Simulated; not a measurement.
**CH3BO: interaction energy of a dimer with the counterpoise correction from a Python script**

A script is to give the interaction energy of a dimer with the counterpoise correction; the system is CH3BO.

Program: an electronic-structure code, driven from Python. Level of theory: PBE0/def2-SVPD. These are calculated values, not measurements.

## 1. The structure

Bond lengths: B1–C2 1.515 Å, C2–O3 1.211 Å, B1–H4 1.147 Å, B1–H5 1.241 Å, C2–H6 1.070 Å. Angles: B1–C2–O3 120.5°, B1–C2–H6 118.6°, O3–C2–H6 120.8°, C2–B1–H4 122.8°, C2–B1–H5 120.0°, H4–B1–H5 117.2°.

The script holds or builds the structure itself.

## 2. The script

ch3bo_dimer.py

```python
import dft as az

FIRST = [
    ("B", (-0.4505, 0.0298, -0.5853)),
    ("C", (0.4801, -0.1047, 0.602)),
    ("O", (0.6283, 0.8156, 1.3746)),
    ("H", (-0.5942, -0.8036, -1.3599)),
    ("H", (-1.0735, 1.0875, -0.7683)),
    ("H", (1.0098, -1.0245, 0.7369)),
]
SECOND = [
    ("B", (-0.5842, -3.8028, -3.4551)),
    ("C", (-1.3026, -3.0625, -2.3462)),
    ("O", (-0.918, -3.1461, -1.2013)),
    ("H", (-0.9345, -3.7789, -4.5469)),
    ("H", (0.4111, -4.4967, -3.1941)),
    ("H", (-2.1608, -2.4739, -2.5947)),
]

def energy(atoms, ghosts=()):
    molecule = az.Crystal.molecule()
    for symbol, xyz in atoms:
        molecule = molecule.atom(symbol, xyz)
    calc = (
        molecule.calculation()
        .basis(gaussian="def2-SVPD")
        .functional("pbe0")
    )
    deck = calc.input()
    if ghosts:
        deck = deck.set(az.key.basis.gaussian.ghost_atoms, [{"symbol": s, "position_ang": list(xyz)} for s, xyz in ghosts])
    return az.Session.from_dict(deck).plan().execute().report["free_energy_ev"]


def main() -> None:
    both = energy(FIRST + SECOND)
    alone = energy(FIRST) + energy(SECOND)
    ghosted = energy(FIRST, SECOND) + energy(SECOND, FIRST)
    print(f"dimer {both:.6f} eV")
    print(f"interaction, uncorrected   {96.485332 * (both - alone):8.3f} kJ/mol")
    print(f"interaction, counterpoise  {96.485332 * (both - ghosted):8.3f} kJ/mol")
    print(f"basis-set superposition    {96.485332 * (alone - ghosted):8.3f} kJ/mol")


if __name__ == "__main__":
    main()
```

## 3. The calls as engine input

The package turns the script's settings into the engine's input (first run):

```yaml
crystal:
  periodic: [false, false, false]
  atoms:
    - { symbol: B, position_ang: [-0.4505, 0.0298, -0.5853] }
    - { symbol: C, position_ang: [0.4801, -0.1047, 0.602] }
    - { symbol: O, position_ang: [0.6283, 0.8156, 1.3746] }
    - { symbol: H, position_ang: [-0.5942, -0.8036, -1.3599] }
    - { symbol: H, position_ang: [-1.0735, 1.0875, -0.7683] }
    - { symbol: H, position_ang: [1.0098, -1.0245, 0.7369] }
    - { symbol: B, position_ang: [-0.5842, -3.8028, -3.4551] }
    - { symbol: C, position_ang: [-1.3026, -3.0625, -2.3462] }
    - { symbol: O, position_ang: [-0.918, -3.1461, -1.2013] }
    - { symbol: H, position_ang: [-0.9345, -3.7789, -4.5469] }
    - { symbol: H, position_ang: [0.4111, -4.4967, -3.1941] }
    - { symbol: H, position_ang: [-2.1608, -2.4739, -2.5947] }
basis:
  gaussian:
    orbitals: def2-SVPD
hamiltonian:
  xc: pbe0
```

## 4. Launch

On the command line:

```
> python ch3bo_dimer.py
```

Standard output:

```text
dimer -7599.768632 eV
interaction, uncorrected      2.869 kJ/mol
interaction, counterpoise     4.683 kJ/mol
basis-set superposition       1.814 kJ/mol
```

Run time: 14 s. Hardware: 1 thread of Arm Neoverse V2, shared host; peak memory 0.35 GiB.

## 5. Inputs of later runs

The engine's inputs for some of the other runs:

Run 3, against run 1:

```diff
@@ -4,6 +3,0 @@
-    - { symbol: B, position_ang: [-0.4505, 0.0298, -0.5853] }
-    - { symbol: C, position_ang: [0.4801, -0.1047, 0.602] }
-    - { symbol: O, position_ang: [0.6283, 0.8156, 1.3746] }
-    - { symbol: H, position_ang: [-0.5942, -0.8036, -1.3599] }
-    - { symbol: H, position_ang: [-1.0735, 1.0875, -0.7683] }
-    - { symbol: H, position_ang: [1.0098, -1.0245, 0.7369] }
```

Run 4, against run 1:

```diff
@@ -10,6 +9,0 @@
-    - { symbol: B, position_ang: [-0.5842, -3.8028, -3.4551] }
-    - { symbol: C, position_ang: [-1.3026, -3.0625, -2.3462] }
-    - { symbol: O, position_ang: [-0.918, -3.1461, -1.2013] }
-    - { symbol: H, position_ang: [-0.9345, -3.7789, -4.5469] }
-    - { symbol: H, position_ang: [0.4111, -4.4967, -3.1941] }
-    - { symbol: H, position_ang: [-2.1608, -2.4739, -2.5947] }
@@ -18,0 +13,7 @@
+    ghost_atoms:
+      - { symbol: B, position_ang: [-0.5842, -3.8028, -3.4551] }
+      - { symbol: C, position_ang: [-1.3026, -3.0625, -2.3462] }
+      - { symbol: O, position_ang: [-0.918, -3.1461, -1.2013] }
+      - { symbol: H, position_ang: [-0.9345, -3.7789, -4.5469] }
+      - { symbol: H, position_ang: [0.4111, -4.4967, -3.1941] }
+      - { symbol: H, position_ang: [-2.1608, -2.4739, -2.5947] }
```

Run 5, against run 1:

```diff
@@ -4,6 +3,0 @@
-    - { symbol: B, position_ang: [-0.4505, 0.0298, -0.5853] }
-    - { symbol: C, position_ang: [0.4801, -0.1047, 0.602] }
-    - { symbol: O, position_ang: [0.6283, 0.8156, 1.3746] }
-    - { symbol: H, position_ang: [-0.5942, -0.8036, -1.3599] }
-    - { symbol: H, position_ang: [-1.0735, 1.0875, -0.7683] }
-    - { symbol: H, position_ang: [1.0098, -1.0245, 0.7369] }
@@ -18,0 +13,7 @@
+    ghost_atoms:
+      - { symbol: B, position_ang: [-0.4505, 0.0298, -0.5853] }
+      - { symbol: C, position_ang: [0.4801, -0.1047, 0.602] }
+      - { symbol: O, position_ang: [0.6283, 0.8156, 1.3746] }
+      - { symbol: H, position_ang: [-0.5942, -0.8036, -1.3599] }
+      - { symbol: H, position_ang: [-1.0735, 1.0875, -0.7683] }
+      - { symbol: H, position_ang: [1.0098, -1.0245, 0.7369] }
```

## 6. Run by run

From the records of these 5 runs:

```csv
run,system,ghost atoms,energy (eV),SCF cycles,CPU time (s)
1,C2H6B2O2,not set,-7599.7686,17,4.8
2,CH3BO,not set,-3799.8992,15,1.1
3,CH3BO,not set,-3799.8992,15,1.1
4,CH3BO,a list of 6,-3799.9098,15,3.4
5,CH3BO,a list of 6,-3799.9074,15,3.5
```

Totals carry meaning only in balanced differences at one level of theory.

## 7. Results

| quantity | value |
| --- | --- |
| interaction energy, uncorrected | 2.869 kJ/mol |
| interaction energy, counterpoise | 4.683 kJ/mol |
| runs compared | 5 |

What this shows: The pair is unbound at this geometry and level. Uncorrected it is 2.869 kJ/mol, with the counterpoise correction 4.683 kJ/mol; the difference, 1.814 kJ/mol, is the superposition error. In this basis both values are repulsive. Reading the output:
- The dimer is a generated trial pose of unrelaxed monomers, not a minimum, so the figure is no binding energy, and the basis set is small.
- This level lacks the dispersion part of the attraction (electrostatics and induction are there), which can decide the sign where the interaction is weak.
